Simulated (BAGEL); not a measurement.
# UHF/STO-3G (density fitting with qzvpp-jkfit) run of CH4ClGe (SMILES [CH3][GeH][Cl])

What is the energy change on altering one bond length of CH4ClGe at UHF/STO-3G (density fitting with qzvpp-jkfit)? 

The calculation is run with BAGEL 1.2.2.

1 further run of the same task is left out (set aside as unsound or not needed). Runs told in other sessions of the task aren't counted.

### 1 The molecule

CH4ClGe: 7 atoms, total charge 0, spin state doublet. SMILES: `[CH3][GeH][Cl]`. Geometry: relaxed at PBE0-D4/def2-TZVP.

Bond lengths: C1–Ge2 1.957 Å, Ge2–Cl3 2.169 Å, C1–H4 1.092 Å, C1–H5 1.089 Å, C1–H6 1.091 Å, Ge2–H7 1.553 Å. Angles: C1–Ge2–Cl3 107.0°, C1–Ge2–H7 112.6°, Cl3–Ge2–H7 105.6°, Ge2–C1–H4 108.6°, Ge2–C1–H5 110.0°, Ge2–C1–H6 109.8°, H4–C1–H5 109.4°, H4–C1–H6 109.5°, H5–C1–H6 109.6°.

### 2 A single-point energy at UHF/STO-3G (density fitting with qzvpp-jkfit)

File input.json:

```json
{ "bagel" : [

{
  "title" : "molecule",
  "basis" : "sto-3g",
  "df_basis" : "qzvpp-jkfit",
  "angstrom" : true,
  "geometry" : [
    { "atom" : "C", "xyz" : [      -0.733100,       0.438400,      -0.261900 ] },
    { "atom" : "Ge", "xyz" : [       0.705400,      -0.885500,      -0.183100 ] },
    { "atom" : "Cl", "xyz" : [       1.017000,      -1.361700,       1.909500 ] },
    { "atom" : "H", "xyz" : [      -0.433400,       1.314500,       0.317300 ] },
    { "atom" : "H", "xyz" : [      -1.646200,       0.021400,       0.160800 ] },
    { "atom" : "H", "xyz" : [      -0.909900,       0.729400,      -1.298200 ] },
    { "atom" : "H", "xyz" : [       2.061400,      -0.324500,      -0.690100 ] }
  ]
},

{
  "title" : "uhf",
  "nopen" : 1
},

{
  "title" : "print",
  "file" : "orbitals.molden",
  "orbitals" : true
}

]}
```

Command:

```sh
$ BAGEL_NUM_THREADS=1 BAGEL input.json > input.out
```

The log of the run:

```text
* using 1 threads per process

  ===============================================================
  ===============================================================

  *** Geometry ***

  { "atom" : "C", "xyz" : [     -1.385358,      0.828456,     -0.494919 ] },
  { "atom" : "Ge", "xyz" : [      1.333013,     -1.673352,     -0.346009 ] },
  { "atom" : "Cl", "xyz" : [      1.921851,     -2.573240,      3.608432 ] },
  { "atom" : "H", "xyz" : [     -0.819007,      2.484045,      0.599610 ] },
  { "atom" : "H", "xyz" : [     -3.110867,      0.040440,      0.303868 ] },
  { "atom" : "H", "xyz" : [     -1.719462,      1.378366,     -2.453242 ] },
  { "atom" : "H", "xyz" : [      3.895481,     -0.613216,     -1.304100 ] },

  Number of auxiliary basis functions:      541

  Since a DF basis is specified, we compute 2- and 3-index integrals:
    o Being stored without compression. Storage requirement is 0.006 GB

  Number of basis functions:       36
  Number of electrons      :       59

    * METHOD: MOLECULE                             0.16

  *** Open-shell HF ***

  === Nuclear Repulsion ===
   253.3597262299

      * DIIS with orbital gradients will be used.

  === UHF iteration (sto-3g) ===
      0      -2546.06361270          0.01198126           0.06
      1      -2546.09865738          0.00330901           0.05
      2      -2546.10158289          0.00121195           0.06
      3      -2546.10220947          0.00041609           0.06
      4      -2546.10232062          0.00013050           0.06
      5      -2546.10235967          0.00003414           0.06
      6      -2546.10236719          0.00001124           0.06
      7      -2546.10236846          0.00000477           0.06
      8      -2546.10236871          0.00000137           0.06
      9      -2546.10236874          0.00000044           0.06
     10      -2546.10236874          0.00000012           0.05
     11      -2546.10236874          0.00000005           0.05
     12      -2546.10236874          0.00000003           0.06
     13      -2546.10236874          0.00000001           0.06
     14      -2546.10236874          0.00000001           0.06
    * SCF iteration converged.

    * S^2 (UHF) is 0.7513

    * Permanent dipole moment:
           (    0.290550,    -0.201870,     1.285788) a.u.

    * METHOD: UHF                                  0.95

    * METHOD: PRINT                                0.00

  ===============================================================
```

Wall time 1.4 s (1 thread of Intel Xeon 6975P-C (Granite Rapids), shared host); peak memory 0.081 GiB.

### 3 The distorted shape

File hf.json:

```json
{ "bagel" : [

{
  "title" : "molecule",
  "basis" : "sto-3g",
  "df_basis" : "qzvpp-jkfit",
  "angstrom" : true,
  "geometry" : [
    { "atom" : "C", "xyz" : [   -0.596100,    0.500966,   -0.325321 ] },
    { "atom" : "Ge", "xyz" : [    0.842400,   -0.822934,   -0.246521 ] },
    { "atom" : "Cl", "xyz" : [    1.154000,   -1.299134,    1.846079 ] },
    { "atom" : "H", "xyz" : [   -0.296400,    1.377066,    0.253879 ] },
    { "atom" : "H", "xyz" : [   -1.646200,    0.021400,    0.160800 ] },
    { "atom" : "H", "xyz" : [   -0.772900,    0.791966,   -1.361621 ] },
    { "atom" : "H", "xyz" : [    2.198400,   -0.261934,   -0.753521 ] }
  ]
},
{
  "title" : "uhf",
  "nopen" : 1
},
{
  "title" : "print",
  "file" : "orbitals.molden",
  "orbitals" : true
}

]}
```

Command:

```sh
$ BAGEL_NUM_THREADS=1 BAGEL hf.json > hf.out
```

The log of the run:

```text
* using 1 threads per process

  ===============================================================
  ===============================================================

  *** Geometry ***

  { "atom" : "C", "xyz" : [     -1.126466,      0.946689,     -0.614768 ] },
  { "atom" : "Ge", "xyz" : [      1.591905,     -1.555120,     -0.465857 ] },
  { "atom" : "Cl", "xyz" : [      2.180744,     -2.455007,      3.488584 ] },
  { "atom" : "H", "xyz" : [     -0.560115,      2.602278,      0.479762 ] },
  { "atom" : "H", "xyz" : [     -3.110867,      0.040440,      0.303868 ] },
  { "atom" : "H", "xyz" : [     -1.460569,      1.496599,     -2.573091 ] },
  { "atom" : "H", "xyz" : [      4.154374,     -0.494984,     -1.423948 ] },

  Number of auxiliary basis functions:      541

  Since a DF basis is specified, we compute 2- and 3-index integrals:
    o Being stored without compression. Storage requirement is 0.006 GB

  Number of basis functions:       36
  Number of electrons      :       59

    * METHOD: MOLECULE                             0.16

  *** Open-shell HF ***

  === Nuclear Repulsion ===
   252.6051470564

      * DIIS with orbital gradients will be used.

  === UHF iteration (sto-3g) ===
      0      -2546.04242011          0.01258617           0.06
      1      -2546.07894767          0.00360985           0.06
      2      -2546.08205267          0.00128097           0.05
      3      -2546.08266346          0.00052905           0.06
      4      -2546.08281529          0.00014053           0.06
      5      -2546.08285749          0.00003541           0.05
      6      -2546.08286512          0.00001138           0.06
      7      -2546.08286646          0.00000485           0.05
      8      -2546.08286678          0.00000149           0.05
      9      -2546.08286683          0.00000049           0.06
     10      -2546.08286684          0.00000018           0.06
     11      -2546.08286685          0.00000010           0.06
     12      -2546.08286685          0.00000006           0.06
     13      -2546.08286685          0.00000003           0.06
     14      -2546.08286685          0.00000001           0.06
    * SCF iteration converged.

    * S^2 (UHF) is 0.7514

    * Permanent dipole moment:
           (    0.279653,    -0.209572,     1.291453) a.u.

    * METHOD: UHF                                  0.94

    * METHOD: PRINT                                0.00

  ===============================================================
```

It took 1.4 s on 1 thread of Intel Xeon 6975P-C (Granite Rapids), shared host; peak memory 0.081 GiB.

### 4 Results

Level: UHF/STO-3G (density fitting with qzvpp-jkfit).

| quantity | value |
| --- | --- |
| first shape: total energy | -2546.10237 Eh |
| first shape: dipole moment | 3.39 D |
| first shape: ⟨S²⟩ | 0.751 |
| distorted shape: total energy | -2546.08287 Eh |
| distorted shape: dipole moment | 3.40 D |
| distorted shape: ⟨S²⟩ | 0.751 |
| energy change with the C1–H5 bond stretched from 1.089 to 1.253 Å | 0.531 eV |

In words: With the C1–H5 bond stretched from 1.089 to 1.253 Å the energy rises by 0.53 eV (51.2 kJ/mol). The first shape isn't relaxed at this level, so the change isn't measured from a minimum. The minimal basis adds a large error of its own.
